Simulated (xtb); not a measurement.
# CH7GaSi2 (SMILES [CH3][Ga]1[SiH2][SiH2]1): levels of theory compared

We compute a comparison of 3 runs (GFN2-xTB, GFN0-xTB, GFN1-xTB) of CH7GaSi2. 

The results are computed with xtb 6.7.1.

6 further runs of the same task are left out: 6 set aside as unsound or not needed.

## 1. The system as given

The species is CH7GaSi2 (11 atoms), meant as a singlet with charge 0. SMILES: `[CH3][Ga]1[SiH2][SiH2]1`. The Si4–H11 distance was set to 2.007 Å, away from the relaxed value. At this shape a bond of the SMILES string is far longer than usual.

Bond lengths: C1–Ga2 2.124 Å, Ga2–Si3 2.483 Å, Si3–Si4 2.406 Å, C1–H5 1.099 Å, C1–H6 1.100 Å, C1–H7 1.099 Å, Si3–H8 1.504 Å, Si3–H9 1.502 Å, Si4–H10 1.503 Å. Some angles: C1–Ga2–Si3 171.1°, Ga2–Si3–Si4 67.6°, Ga2–C1–H5 111.7°, Ga2–C1–H6 112.1°, Ga2–C1–H7 110.7°, Ga2–Si3–H8 112.4°, Ga2–Si3–H9 94.6°, Si4–Si3–H8 156.7°, Si4–Si3–H9 106.3°, Si3–Si4–H10 103.3°. A long bond or contact: Si4–H11 2.007 Å.

## 2. Energy and forces at GFN2-xTB (run 1)

Input file in.coord:

```
$coord angs
    -0.6108320     2.2693720    -0.5082740  C
     0.1858380     0.6313120     0.5850960  Ga
     1.1765980    -1.4463980     1.5169660  Si
     1.4943980    -1.2641980    -0.8608440  Si
     0.1461680     3.0458920    -0.6864540  H
    -1.4527620     2.7461620     0.0140460  H
    -0.9776320     1.9398020    -1.4899040  H
     0.5067180    -1.8788280     2.7923960  H
     2.3450280    -0.7479780     2.1519460  H
     2.0228180    -2.6183780    -1.2429540  H
    -0.4194700    -1.6912300    -1.2874600  H
$end
```

Launch:

```sh
$ xtb in.coord --grad > in.out 2> xtb.err
```

Log:

```text
* xtb version 6.7.1
[...]
          :  # basis functions                  41          :
[...]
          :  # electrons                        22          :
[...]
          :  Hamiltonian                  GFN2-xTB          :
[...]
          :  net charge                          0          :
          :  unpaired electrons                  0          :
[...]
   *** convergence criteria satisfied after 16 iterations ***
[...]
         ::                     SUMMARY                     ::
         :::::::::::::::::::::::::::::::::::::::::::::::::::::
         :: total energy             -10.262354912943 Eh    ::
         :: gradient norm              0.033904039282 Eh/a0 ::
         :: HOMO-LUMO gap              2.412979403081 eV    ::
         ::.................................................::
         :: SCC energy               -10.338136875205 Eh    ::
         :: -> isotropic ES            0.022277269322 Eh    ::
         :: -> anisotropic ES         -0.004582863312 Eh    ::
         :: -> anisotropic XC         -0.000764602086 Eh    ::
         :: -> dispersion             -0.010569974255 Eh    ::
         :: repulsion energy           0.075781962262 Eh    ::
         :: add. restraining           0.000000000000 Eh    ::
         :: total charge               0.000000000000 e     ::
         :::::::::::::::::::::::::::::::::::::::::::::::::::::
[...]
        11        2.0000           -0.3322290              -9.0404 (HOMO)
        12                         -0.2435536              -6.6274 (LUMO)
[...]
          | TOTAL ENERGY              -10.262354912943 Eh   |
          | GRADIENT NORM               0.033904039282 Eh/α |
          | HOMO-LUMO GAP               2.412979403081 eV   |
           -------------------------------------------------
[...]
```

Standard error:

```text
normal termination of xtb
```

It took 0.056 s on 1 thread of Intel Xeon Platinum 8488C (Sapphire Rapids), shared host.

## 3. Energy and gradient at GFN0-xTB (run 2)

Input file xcontrol:

```
$chrg 0
$spin 0
$end
```

Input file coord:

```
$coord angs
    -0.6108320     2.2693720    -0.5082740  C
     0.1858380     0.6313120     0.5850960  Ga
     1.1765980    -1.4463980     1.5169660  Si
     1.4943980    -1.2641980    -0.8608440  Si
     0.1461680     3.0458920    -0.6864540  H
    -1.4527620     2.7461620     0.0140460  H
    -0.9776320     1.9398020    -1.4899040  H
     0.5067180    -1.8788280     2.7923960  H
     2.3450280    -0.7479780     2.1519460  H
     2.0228180    -2.6183780    -1.2429540  H
    -0.4194700    -1.6912300    -1.2874600  H
$end
```

Launch:

```sh
$ xtb coord --grad -I xcontrol --gfn0 | tee run.log
```

Log:

```text
* xtb version 6.7.1
[...]
          :  # basis functions                  48          :
[...]
          :  # electrons                        22          :
[...]
 Zeroth order Hamiltonian       ...        0 min,  0.000 sec ( 10.096%)
[...]
         ::                     SUMMARY                     ::
         :::::::::::::::::::::::::::::::::::::::::::::::::::::
         :: total energy             -10.731056659762 Eh    ::
         :: gradient norm              0.043864448751 Eh/a0 ::
         :: HOMO-LUMO gap              1.398311058156 eV    ::
         ::.................................................::
         :: H0 energy                -10.758781582909 Eh    ::
         :: repulsion energy           0.089222102860 Eh    ::
         :: electrostat energy        -0.058411243012 Eh    ::
         :: -> Gsolv                   0.000000000000 Eh    ::
         ::    -> Gsasa                0.000000000000 Eh    ::
         ::    -> Gshift               0.000000000000 Eh    ::
         :: dispersion energy         -0.003085936701 Eh    ::
         :: short-range corr.          0.000000000000 Eh    ::
         :: add. restraining           0.000000000000 Eh    ::
         :: total charge              -0.000000000000 e     ::
         :::::::::::::::::::::::::::::::::::::::::::::::::::::
[...]
        11        2.0000           -0.3456939              -9.4068 (HOMO)
        12                         -0.2943070              -8.0085 (LUMO)
[...]
          | TOTAL ENERGY              -10.731056659762 Eh   |
          | GRADIENT NORM               0.043864448751 Eh/α |
          | HOMO-LUMO GAP               1.398311058156 eV   |
           -------------------------------------------------
[...]
```

Standard error:

```text
normal termination of xtb
```

Run time: 0.042 s. Hardware: 1 thread of Intel Xeon Platinum 8488C (Sapphire Rapids), shared host.

## 4. Energy and forces at GFN1-xTB (run 3)

Input file start.xyz:

```xyz
11

C     -0.610832     2.269372    -0.508274
Ga     0.185838     0.631312     0.585096
Si     1.176598    -1.446398     1.516966
Si     1.494398    -1.264198    -0.860844
H      0.146168     3.045892    -0.686454
H     -1.452762     2.746162     0.014046
H     -0.977632     1.939802    -1.489904
H      0.506718    -1.878828     2.792396
H      2.345028    -0.747978     2.151946
H      2.022818    -2.618378    -1.242954
H     -0.419470    -1.691230    -1.287460
```

Launch:

```sh
$ xtb -u 0 --gfn 1 --grad -- start.xyz > out.txt 2> xtb.err
```

Log:

```text
* xtb version 6.7.1
[...]
          :  # basis functions                  48          :
[...]
          :  # electrons                        22          :
[...]
          :  Hamiltonian                  GFN1-xTB          :
[...]
          :  net charge                          0          :
          :  unpaired electrons                  0          :
[...]
   *** convergence criteria satisfied after 11 iterations ***
[...]
         ::                     SUMMARY                     ::
         :::::::::::::::::::::::::::::::::::::::::::::::::::::
         :: total energy             -10.789976644053 Eh    ::
         :: gradient norm              0.052612653066 Eh/a0 ::
         :: HOMO-LUMO gap              2.820592445368 eV    ::
         ::.................................................::
         :: SCC energy               -10.867200326046 Eh    ::
         :: -> electrostatic           0.007954331671 Eh    ::
         :: repulsion energy           0.081370678251 Eh    ::
         :: dispersion energy         -0.004146996259 Eh    ::
         :: halogen bond corr.         0.000000000000 Eh    ::
         :: add. restraining           0.000000000000 Eh    ::
         :: total charge              -0.000000000000 e     ::
         :::::::::::::::::::::::::::::::::::::::::::::::::::::
[...]
        11        2.0000           -0.3683216             -10.0225 (HOMO)
        12                         -0.2646667              -7.2019 (LUMO)
[...]
          | TOTAL ENERGY              -10.789976644053 Eh   |
          | GRADIENT NORM               0.052612653066 Eh/α |
          | HOMO-LUMO GAP               2.820592445368 eV   |
           -------------------------------------------------
[...]
```

Standard error:

```text
normal termination of xtb
```

Wall time 0.059 s (1 thread of Intel Xeon Platinum 8488C (Sapphire Rapids), shared host).

## 5. All runs side by side

```
run     level  energy (Eh)  dipole moment (D)  HOMO energy (eV)  LUMO energy (eV)  wall time
  1  GFN2-xTB   -10.262355               2.82             -9.04             -6.63    0.056 s
  2  GFN0-xTB   -10.731057               6.04             -9.41             -8.01    0.042 s
  3  GFN1-xTB   -10.789977               3.36            -10.02             -7.20    0.059 s
```

## 6. Results

| quantity | value |
| --- | --- |
| run 3: total energy | -10.78998 Eh |
| run 3: dipole moment | 3.36 D |
| run 3: HOMO energy | -10.02 eV |
| run 3: LUMO energy | -7.20 eV |
| run 3: HOMO–LUMO gap | 2.82 eV |
| run 3: dispersion energy | -10.89 kJ/mol |
| run 3: largest force on an atom | 2.018 eV/Å |

The dipole moment (its size) runs from 2.82 D (GFN2-xTB) to 6.04 D (GFN0-xTB). The HOMO–LUMO gap runs from 1.40 eV (GFN0-xTB) to 2.82 eV (GFN1-xTB). Force-field and semi-empirical energies have zeros of their own, so their totals don't compare. All runs together took 0.16 s, the longest 0.059 s.
